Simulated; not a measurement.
# CoSi2: relaxing cell and atoms, part 3 of 4

The task, for CoSi2: 4 runs in a chain (relaxing cell and atoms).

DFT LDA, scalar-relativistic, plane waves, PAW. The steps go on from the part before.

## (4) Relaxing cell and atoms: mesh 12×12×12

It takes the final geometry of step 2: the cell is strained.

input.yaml

```yaml
crystal:
  lattice:
    - [5.3263808733, 0.0, 0.0]
    - [0.0, 5.3263808733, 0.0]
    - [0.0, 0.0, 5.2314552736]
  atoms:
    - { symbol: Co, position: [0.0, 0.0, 0.0] }
    - { symbol: Co, position: [0.0, 0.5, 0.5] }
    - { symbol: Co, position: [0.5, 0.0, 0.5] }
    - { symbol: Co, position: [0.5, 0.5, 0.0] }
    - { symbol: Si, position: [0.25, 0.25, 0.25] }
    - { symbol: Si, position: [0.75, 0.75, 0.75] }
    - { symbol: Si, position: [0.25, 0.75, 0.75] }
    - { symbol: Si, position: [0.75, 0.25, 0.25] }
    - { symbol: Si, position: [0.75, 0.25, 0.75] }
    - { symbol: Si, position: [0.25, 0.75, 0.25] }
    - { symbol: Si, position: [0.75, 0.75, 0.25] }
    - { symbol: Si, position: [0.25, 0.25, 0.75] }
scf:
  occupations: { method: methfessel_paxton, width: 0.1 }
output:
  forces: true
  stress: true
  eigenvalues: true
kpoints:
  mp_grid: { grid: [12, 12, 12] }
hamiltonian:
  xc: lda
relax:
  f_tol: 0.005
  adjacent_minimum: "off"
  cell: { stress_tol: 0.03, fix: [a, b, angles] }
```

Command:

```console
$ dft run input.yaml --threads 4 --pin off --max-ram 10240MiB --backend cpu --events-out ev --progress --plain --runs-dir out
```

The program printed:

```text
Warning: RAYON_NUM_THREADS=4 ignored (pool sized by the plan → 4); use --threads N
Engine: dft, x86_64-unknown-linux-gnu
Pseudopotentials: kind: paw
Pseudopotential: Co, paw, valence charge 17, recommended cutoff 420 eV (normal), Co.paw
Pseudopotential: Si, paw, valence charge 4, recommended cutoff 420 eV (normal), Si.paw
Functional definition: SPW92
  exchange = slater_x
  correlation = pw_c
Crystal: 12 atoms, lattice volume = 148.418 Å³
Basis set: ecut = 420 eV, 2913 PW (Γ)
Bands: 62, of which v1, the nominal top of the filled ones, is band 50 counted from 1 (49 counted from 0)
Symmetry: 64 space group operations
Space group: I4/mmm (ITA 139), of the structure as read, at distance tolerance 5.3e-5 Å
k-points: 196 of 1728
Non-local potential: Co, projectors of the file, l = 0: 3, l = 1: 2, l = 2: 3, l = 3: 1
Non-local potential: Si, projectors of the file, l = 0: 2, l = 1: 2, l = 2: 2
PAW form: soft (Blöchl's): semilocal exchange-correlation on the pseudo side does not see the compensation charge
PAW frozen core: Co, regenerated for the run's functional, and the local potential with it (the file was generated under x = pbe(κ = 0.804, μ = 0.2195149727645171), c = pbe(β = 0.06672455060314922))
PAW frozen core: Si, regenerated for the run's functional, and the local potential with it (the file was generated under x = pbe(κ = 0.804, μ = 0.2195149727645171), c = pbe(β = 0.06672455060314922))
PAW one-centre angular grid: Co, 590 points (default); XC on 64 Gauss nodes
PAW one-centre angular grid: Si, 110 points (default); XC on 64 Gauss nodes
Initial density: superposition of atomic densities (neutral atoms: chi_scale 0, normalization atom), corrected by the library's trained network
Initial wavefunctions: pseudopotential atomic-orbital guess
Functional: x = slater, c = lda
SCF iter   1: F=—  HF=-25127.673124 eV  |F-HF|=—  |Δ(HF+E_count)|=         —  Δρ=9.93e-3  dr2=7.32e-2  ethr=1.77e-3  ⟨swp⟩=7.3  Hψ=50518  notcnv=0  defer=122
preconditioner: auto → Kerker (q_TF=auto, 2.555 Å⁻¹)  [metal: Δε(μ)=0.002 eV  Ē_g=7.225 eV  σ=0.100 eV  W_gap=0.02  n_scr=32 (ndim 8)  ℏωp=25.1 eV  f_vac=0.003  D(μ)=4.36/eV (n_scr^D=26)]
SCF iter   2: F=—  HF=-25127.665108 eV  |F-HF|=—  |Δ(HF+E_count)|=   8.02e-3  S|Δr|=    0.00e0  Δρ=4.32e-3  dr2=1.57e-2  ethr=7.32e-5  ⟨swp⟩=1.8  Hψ=16619  notcnv=0  defer=247
SCF iter   3: F=—  HF=-25127.663633 eV  |F-HF|=—  |Δ(HF+E_count)|=   1.48e-3  S|Δr|=    0.00e0  Δρ=1.19e-3  dr2=1.36e-3  ethr=1.57e-5  ⟨swp⟩=2.3  Hψ=17550  notcnv=0  defer=247
SCF iter   4: F=—  HF=-25127.663597 eV  |F-HF|=—  |Δ(HF+E_count)|=   3.57e-5  S|Δr|=    0.00e0  Δρ=4.81e-4  dr2=2.42e-4  ethr=1.36e-6  ⟨swp⟩=2.0  Hψ=15448  notcnv=0  defer=247
SCF iter   5: F=—  HF=-25127.663586 eV  |F-HF|=—  |Δ(HF+E_count)|=   1.16e-5  S|Δr|=    0.00e0  Δρ=9.41e-5  dr2=1.52e-5  ethr=2.42e-7  ⟨swp⟩=2.1  Hψ=14654  notcnv=0  defer=247
SCF iter   6: F=—  HF=-25127.663583 eV  |F-HF|=—  |Δ(HF+E_count)|=   2.54e-6  S|Δr|=    0.00e0  Δρ=7.55e-5  dr2=7.56e-6  ethr=1.52e-8  ⟨swp⟩=2.3  Hψ=16628  notcnv=0  defer=247
SCF iter   7: F=—  HF=-25127.663583 eV  |F-HF|=—  |Δ(HF+E_count)|=   4.86e-7  S|Δr|=    0.00e0  Δρ=1.86e-5  dr2=4.07e-7  ethr=7.56e-9  ⟨swp⟩=1.4  Hψ=12321  notcnv=0  defer=247
SCF iter   8: F=—  HF=-25127.663583 eV  |F-HF|=—  |Δ(HF+E_count)|=   9.20e-8  S|Δr|=    0.00e0  Δρ=1.14e-5  dr2=1.20e-7  ethr=1.00e-10  ⟨swp⟩=11.5  Hψ=51979  notcnv=0
SCF iter   9: F=-25127.663583 eV  HF=-25127.663583 eV  |F-HF|=1.21e-8  |Δ(HF+E_count)|=   1.00e-8  S|Δr|=    0.00e0  Δρ=3.80e-6  dr2=1.35e-8  ethr=1.00e-10  ⟨swp⟩=3.4  Hψ=32783  notcnv=0
SCF 1 converged in 9 iterations: F = -25127.663583 eV  dr2 = 1.35e-8
relax step   1: F+E_penalty+E_count = -25127.66358251 eV  Δ(F+E_penalty+E_count) = +0.000e0 eV  max|allowed force component| = 1.091e-17 eV/Å  Δτ_max = 0.0000 Å  P = -2.319 GPa  Ω = 148.418 Å³  fix = [a, b, alpha, beta, gamma]  reactions: a -2.968, b -2.968 GPa  (9 SCF iters, dr2 threshold 1.00e-7 eV, accepted)
Crystal: 12 atoms, lattice volume = 148.138 Å³
Initial density: handed on by an earlier stage of this run
Initial wavefunctions: those handed on with the density
iter 1 solved again at ethr=4.21e-8 eV; its pass at ethr=3.10e-3 eV (dr2=4.21e-5 eV) is discarded
SCF iter   1: F=—  HF=-25127.665131 eV  |F-HF|=—  |Δ(HF+E_count)|=         —  Δρ=2.21e-4  dr2=4.80e-5  ethr=4.21e-8  ⟨swp⟩=3.1  Hψ=57237  notcnv=0
preconditioner: auto → Kerker (q_TF=auto, 2.555 Å⁻¹)  [metal: Δε(μ)=0.003 eV  Ē_g=7.243 eV  σ=0.100 eV  W_gap=0.02  n_scr=32 (ndim 8)  ℏωp=25.2 eV  f_vac=0.000  D(μ)=4.40/eV (n_scr^D=26)]
SCF iter   2: F=—  HF=-25127.665121 eV  |F-HF|=—  |Δ(HF+E_count)|=   9.95e-6  S|Δr|=    0.00e0  Δρ=1.21e-4  dr2=2.09e-5  ethr=4.21e-8  ⟨swp⟩=1.1  Hψ=12169  notcnv=0
SCF iter   3: F=—  HF=-25127.665116 eV  |F-HF|=—  |Δ(HF+E_count)|=   5.15e-6  S|Δr|=    0.00e0  Δρ=3.94e-5  dr2=3.76e-6  ethr=2.09e-8  ⟨swp⟩=1.7  Hψ=16915  notcnv=0
SCF iter   4: F=-25127.665115 eV  HF=-25127.665115 eV  |F-HF|=2.91e-7  |Δ(HF+E_count)|=   1.06e-6  S|Δr|=    0.00e0  Δρ=1.39e-5  dr2=3.42e-7  ethr=1.20e-9  ⟨swp⟩=6.1  Hψ=48872  notcnv=0
SCF 2 converged in 4 iterations: F = -25127.665115 eV  dr2 = 3.42e-7
relax step   2: F+E_penalty+E_count = -25127.66511463 eV  Δ(F+E_penalty+E_count) = -1.532e-3 eV  max|allowed force component| = 1.952e-17 eV/Å  Δτ_max = 0.0000 Å  P = -1.946 GPa  Ω = 148.138 Å³  energy of the carried Pulay correction = +2.080e-4 eV  fix = [a, b, alpha, beta, gamma]  reactions: a -2.671, b -2.671 GPa  (4 SCF iters, dr2 threshold 1.20e-6 eV, accepted)
Crystal: 12 atoms, lattice volume = 147.877 Å³
iter 1 solved again at ethr=4.01e-8 eV; its pass at ethr=3.10e-3 eV (dr2=4.01e-5 eV) is discarded
SCF iter   1: F=—  HF=-25127.665723 eV  |F-HF|=—  |Δ(HF+E_count)|=         —  Δρ=2.06e-4  dr2=4.42e-5  ethr=4.01e-8  ⟨swp⟩=3.1  Hψ=57180  notcnv=0
preconditioner: auto → Kerker (q_TF=auto, 2.556 Å⁻¹)  [metal: Δε(μ)=0.001 eV  Ē_g=7.255 eV  σ=0.100 eV  W_gap=0.01  n_scr=32 (ndim 8)  ℏωp=25.2 eV  f_vac=0.000  D(μ)=4.39/eV (n_scr^D=26)]
SCF iter   2: F=—  HF=-25127.665714 eV  |F-HF|=—  |Δ(HF+E_count)|=   9.39e-6  S|Δr|=    0.00e0  Δρ=1.14e-4  dr2=1.98e-5  ethr=4.01e-8  ⟨swp⟩=1.0  Hψ=12152  notcnv=0
SCF iter   3: F=—  HF=-25127.665709 eV  |F-HF|=—  |Δ(HF+E_count)|=   5.28e-6  S|Δr|=    0.00e0  Δρ=3.36e-5  dr2=2.79e-6  ethr=1.98e-8  ⟨swp⟩=2.0  Hψ=18721  notcnv=0
SCF iter   4: F=-25127.665708 eV  HF=-25127.665708 eV  |F-HF|=2.69e-7  |Δ(HF+E_count)|=   7.69e-7  S|Δr|=    0.00e0  Δρ=1.38e-5  dr2=3.16e-7  ethr=6.10e-10  ⟨swp⟩=3.7  Hψ=46914  notcnv=0
SCF 3 converged in 4 iterations: F = -25127.665708 eV  dr2 = 3.16e-7
relax step   3: F+E_penalty+E_count = -25127.66570768 eV  Δ(F+E_penalty+E_count) = -5.930e-4 eV  max|allowed force component| = 4.951e-17 eV/Å  Δτ_max = 0.0000 Å  P = -1.592 GPa  Ω = 147.877 Å³  energy of the carried Pulay correction = +4.027e-4 eV  fix = [a, b, alpha, beta, gamma]  reactions: a -2.392, b -2.392 GPa  (4 SCF iters, dr2 threshold 6.10e-7 eV, accepted)
Initial wavefunctions: pseudopotential atomic-orbital guess (no wavefunctions were taken with the density)
iter 1 solved again at ethr=3.76e-6 eV; its pass at ethr=3.10e-3 eV (dr2=3.76e-3 eV) is discarded
SCF iter   1: F=—  HF=-25127.665331 eV  |F-HF|=—  |Δ(HF+E_count)|=         —  Δρ=2.47e-5  dr2=4.64e-7  ethr=3.76e-6  ⟨swp⟩=2.9  Hψ=77372  notcnv=0
eigensolver tolerance schedule: the retry pair's looser diagonalisation over-reported the residual by 8097.21 of it (diagonalisation noise at an unbounded share of the residual, at the tolerance the schedule requests for it); recorded, not acted on — ethr = c·dr2/N_el stays at c = 1.0e-1
preconditioner: auto → Kerker (q_TF=auto, 2.556 Å⁻¹)  [metal: Δε(μ)=0.001 eV  Ē_g=7.256 eV  σ=0.100 eV  W_gap=0.01  n_scr=32 (ndim 8)  ℏωp=25.2 eV  f_vac=0.000  D(μ)=4.39/eV (n_scr^D=26)]
SCF iter   2: F=—  HF=-25127.665330 eV  |F-HF|=—  |Δ(HF+E_count)|=   5.85e-7  S|Δr|=    0.00e0  Δρ=1.27e-5  dr2=1.84e-7  ethr=4.64e-10  ⟨swp⟩=2.9  Hψ=23836  notcnv=0
SCF iter   3: F=—  HF=-25127.665330 eV  |F-HF|=—  |Δ(HF+E_count)|=   3.06e-8  S|Δr|=    0.00e0  Δρ=2.99e-6  dr2=1.62e-8  ethr=1.84e-10  ⟨swp⟩=2.6  Hψ=19565  notcnv=0
SCF iter   4: F=—  HF=-25127.665330 eV  |F-HF|=—  |Δ(HF+E_count)|=  1.13e-10  S|Δr|=    0.00e0  Δρ=1.09e-6  dr2=2.74e-9  ethr=1.62e-11  ⟨swp⟩=1.0  Hψ=12219  notcnv=0
SCF iter   5: F=—  HF=-25127.665330 eV  |F-HF|=—  |Δ(HF+E_count)|=  1.86e-10  S|Δr|=    0.00e0  Δρ=6.19e-7  dr2=5.63e-10  ethr=2.74e-12  ⟨swp⟩=2.5  Hψ=18034  notcnv=0
SCF iter   6: F=-25127.665330 eV  HF=-25127.665330 eV  |F-HF|=2.18e-11  |Δ(HF+E_count)|=  2.91e-11  S|Δr|=    0.00e0  Δρ=1.22e-7  dr2=2.88e-11  ethr=1.00e-12  ⟨swp⟩=4.8  Hψ=45206  notcnv=0
SCF 4 converged in 6 iterations: F = -25127.665330 eV  dr2 = 2.88e-11
relax step   4: F+E_penalty+E_count = -25127.66533030 eV  Δ(F+E_penalty+E_count) = +3.774e-4 eV  max|allowed force component| = 4.293e-17 eV/Å  Δτ_max = 0.0000 Å  P = -1.598 GPa  Ω = 147.877 Å³  fix = [a, b, alpha, beta, gamma]  reactions: a -2.395, b -2.395 GPa  stress off target by 3.41e-3 GPa on what of the cell is left free  SCF on the basis re-selected at this cell (its energy is not comparable with the rows above)  (6 SCF iters)
basis re-selected at this cell: Δ(F+E_penalty+E_count) = +3.774e-4 eV, ΔP = -0.005 GPa vs the last step (what re-selecting the basis moved, of the pressure what is left beyond the Pulay correction that the steps carried, after the strain that the cell walked since its last selection, with what the two solves' SCF thresholds leave and, on support functions, any second-order correction that the steps lacked; it is no measure of the basis error at this ecutwfc). This SCF's stress stands 3.41e-3 GPa from its target on what of the cell is left free (relax.cell.stress_tol is 3.00e-2 GPa) and its largest allowed force component is 4.29e-17 eV/Å (relax.f_tol is 5.00e-3 eV/Å): within both
SCF converged after 6 iterations
Stability not checked: this state was not tested for a lower state beside it, because cold or Methfessel-Paxton smearing, or corrected tetrahedra, fill the levels in a way that the test cannot read (fill_not_monotonic; see scf.lower_state_search)
Free energy (F): -25127.665330 eV
Harris-Foulkes:  -25127.665330 eV  (|F-HF|=2.18e-11)
Internal energy: -25127.664337 eV  (E = F + TS)
E sigma→0 (E₀):  -25127.665082 eV
Entropy (-TS):   -0.000994 eV (-0.083 meV/atom)
Fermi energy:    13.236807 eV
--- Per-component energies (eV) ---
  E_band       = -1096.241813
  E_kinetic    = 2205.279844
  E_local      = -16247.400805  (includes V_loc(G=0)·N_el)
  E_nonlocal   = 2040.039646
  E_hartree    = 7065.634171
  E_xc         = -1093.734320
  E_vxc        = -1228.546366  (∫ρ·V_xc dr)
  E_paw        = -9706.407544  (= ΣΔE_a)
  E_vpaw       = -1996.881907  (= ΣTr[D̂ρ^β])
  E_aug_tail   = 0.000205  (compensation charges beyond the density's cutoff)
  E_ewald      = -9393.423182
  E_core_change = 2.347648  (= ΣΔE_core)
  E_smearing   = -0.000994  (= −TS)
  E_closure    = 0.000000  (closes the sum)
  Σ components = -25127.665330   (vs F -25127.665330, Δ=0.00e0)
--- Forces (eV/Å), atoms counted from 1 ---
  atom   1  Co     0.00000000     0.00000000    -0.00000000
  atom   2  Co     0.00000000     0.00000000     0.00000000
  atom   3  Co    -0.00000000    -0.00000000     0.00000000
  atom   4  Co     0.00000000     0.00000000     0.00000000
  atom   5  Si    -0.00000000    -0.00000000     0.00000000
  atom   6  Si     0.00000000     0.00000000    -0.00000000
  atom   7  Si    -0.00000000    -0.00000000     0.00000000
  atom   8  Si     0.00000000     0.00000000    -0.00000000
  atom   9  Si    -0.00000000    -0.00000000     0.00000000
  atom  10  Si     0.00000000     0.00000000    -0.00000000
  atom  11  Si    -0.00000000    -0.00000000     0.00000000
  atom  12  Si     0.00000000     0.00000000    -0.00000000
  max |Σ_I F_I| component: 1.04e-17 eV/Å
--- Stress (GPa, compression-positive) ---
       -2.394790       0.000000      -0.000000
        0.000000      -2.394790      -0.000000
       -0.000000      -0.000000      -0.003410
  P = ⅓ Tr σ = -1.5977 GPa (-15.977 kbar)
--- Band table (eV; the first three rows and the last of 196) ---
  k-point 0: bands = ["-80.7870", "-80.7869", "-80.7869", "-80.7869", "-44.5336", "-44.5336", "-44.5318", "-44.5318", "-44.5316", "-44.5316", "-44.5306", "-44.5306", "-44.5093", "-44.5073", "-44.5073", "-44.5062", "-0.1487", "3.9723", "3.9723", "4.3068", "5.8251", "5.8251", "5.8386", "6.4967", "6.7683", "6.7683", "8.9022", "9.0080", "9.0080", "9.4238", "9.4238", "9.4288", "9.4288", "9.6852", "9.6852", "11.0622", "11.0622", "11.1547", "11.1552", "11.1552", "11.1710", "11.1710", "11.1874", "11.1874", "11.2553", "11.2566", "11.8058", "11.8318", "11.8318", "14.2769", "14.8531", "15.0163", "15.0163", "16.1116", "16.2225", "16.2225", "16.6255", "16.6255", "16.6308", "16.8572", "16.9288", "16.9288"]
  k-point 1: bands = ["-80.7870", "-80.7869", "-80.7869", "-80.7869", "-44.5336", "-44.5336", "-44.5318", "-44.5318", "-44.5316", "-44.5316", "-44.5306", "-44.5306", "-44.5092", "-44.5073", "-44.5073", "-44.5062", "-0.1113", "3.9831", "4.0009", "4.0009", "5.8609", "5.8609", "6.2040", "6.5253", "6.6615", "6.6615", "8.8364", "9.0087", "9.0087", "9.4019", "9.4019", "9.4765", "9.4765", "9.5321", "9.5321", "11.0624", "11.0624", "11.1651", "11.1823", "11.1823", "11.2166", "11.2166", "11.2239", "11.2993", "11.3086", "11.3086", "11.7939", "11.8652", "11.8652", "14.3120", "14.8499", "15.0678", "15.0678", "15.9839", "15.9839", "16.1173", "16.3216", "16.3216", "16.7202", "16.7372", "17.6230", "17.6230"]
  k-point 2: bands = ["-80.7869", "-80.7869", "-80.7869", "-80.7869", "-44.5335", "-44.5335", "-44.5317", "-44.5317", "-44.5317", "-44.5317", "-44.5307", "-44.5307", "-44.5091", "-44.5073", "-44.5073", "-44.5064", "0.0008", "3.3831", "4.0865", "4.0865", "5.9680", "5.9680", "6.3896", "6.3896", "6.6106", "6.9243", "8.6539", "9.0115", "9.0115", "9.0240", "9.0240", "9.3454", "9.3454", "9.7893", "9.7893", "11.0630", "11.0630", "11.1277", "11.1656", "11.1656", "11.1956", "11.3915", "11.3915", "11.4305", "11.5111", "11.5111", "11.7591", "11.9975", "11.9975", "14.3995", "14.8404", "15.2271", "15.2271", "15.2644", "15.2644", "16.1358", "16.3671", "16.6223", "16.6223", "16.9913", "18.2422", "18.4913"]
  k-point 195: bands = ["-80.7869", "-80.7869", "-80.7869", "-80.7869", "-44.5327", "-44.5327", "-44.5327", "-44.5327", "-44.5311", "-44.5311", "-44.5311", "-44.5311", "-44.5075", "-44.5075", "-44.5075", "-44.5075", "3.2493", "3.2493", "3.2493", "3.2493", "3.8318", "3.8318", "3.8318", "3.8318", "9.4410", "9.4410", "9.4410", "9.4410", "9.4967", "9.4967", "9.4967", "9.4967", "10.9295", "10.9295", "10.9295", "10.9295", "11.4893", "11.4893", "11.4893", "11.4893", "11.5036", "11.5036", "11.5036", "11.5036", "12.6924", "12.6924", "12.6924", "12.6924", "12.8426", "12.8426", "12.8426", "12.8426", "16.0074", "16.0074", "16.0074", "16.0074", "16.7762", "16.7762", "16.7762", "16.7762", "16.8024", "16.8024"]
--- Relaxed structure (3 steps of the walk, 3 accepted, 1 SCFs on fresh bases) ---
  F+E_penalty+E_count = -25127.66533030 eV   max|allowed force component| = 4.293e-17 eV/Å   (the final SCF, on the basis selected at the relaxed cell)
  cell:  # Å, volume = 147.8771 Å³
    - [5.3263808733, -1.6279510546470647e-128, -7.926265608595754e-130]
    - [-1.6279510546470647e-128, 5.3263808733, 1.4912631575328547e-128]
    - [-7.785005429465666e-130, 1.4646861903751125e-128, 5.21238358296989]
  atoms:
    - { symbol: Co, position: [1.7743707792258888e-36, -2.3540574185418095e-37, 1.8170529014402095e-36] }
    - { symbol: Co, position: [1.7037490566696346e-36, 0.49999999999999994, 0.5] }
    - { symbol: Co, position: [0.49999999999999994, -8.003795223042153e-37, 0.5] }
    - { symbol: Co, position: [0.49999999999999994, 0.49999999999999994, 1.8889560665425422e-36] }
    - { symbol: Si, position: [0.24999999999999997, 0.24999999999999997, 0.25] }
    - { symbol: Si, position: [0.7499999999999999, 0.7499999999999999, 0.7499999999999999] }
    - { symbol: Si, position: [0.24999999999999997, 0.7499999999999999, 0.7499999999999999] }
    - { symbol: Si, position: [0.7499999999999999, 0.24999999999999997, 0.25] }
    - { symbol: Si, position: [0.7499999999999999, 0.24999999999999997, 0.7499999999999999] }
    - { symbol: Si, position: [0.24999999999999997, 0.7499999999999999, 0.25] }
    - { symbol: Si, position: [0.7499999999999999, 0.7499999999999999, 0.25] }
    - { symbol: Si, position: [0.24999999999999997, 0.24999999999999997, 0.7499999999999999] }
```

Run time: 1.7 min. Hardware: 4 threads of Intel Xeon Platinum 8259CL at 2.50GHz (Skylake/Cascade Lake), shared host; peak memory 1.5 GiB.

The steps of the relaxation:

```
step  E - E(step 1) (eV/cell)  largest force component (eV/Å)  pressure (GPa)  volume (Å³)
   1                   0.0000                          0.0000           -2.32       148.42
   2                  -0.0015                          0.0000           -1.95       148.14
   3                  -0.0021                          0.0000           -1.59       147.88
   4                  -0.0017                          0.0000           -1.60       147.88
```

Step 1 is the start. Step 4 repeats the geometry before it on a plane-wave basis chosen anew for that cell, so its energy need not be comparable with the rows above.

|  | before | after | change |
| --- | --- | --- | --- |
| a (Å) | 5.326 | 5.326 | 0.0 % |
| b (Å) | 5.326 | 5.326 | 0.0 % |
| c (Å) | 5.231 | 5.212 | -0.4 % |
| volume (Å³/atom) | 12.37 | 12.32 | -0.4 % |
| shortest distance (Å) | 2.293 | 2.290 | -0.1 % |
| space group (0.01 Å) | I4/mmm | I4/mmm | same |

The run keeps the 64 symmetry operations of the start, so it could not have lowered the symmetry.

(Part 3 of 4 ends here.)
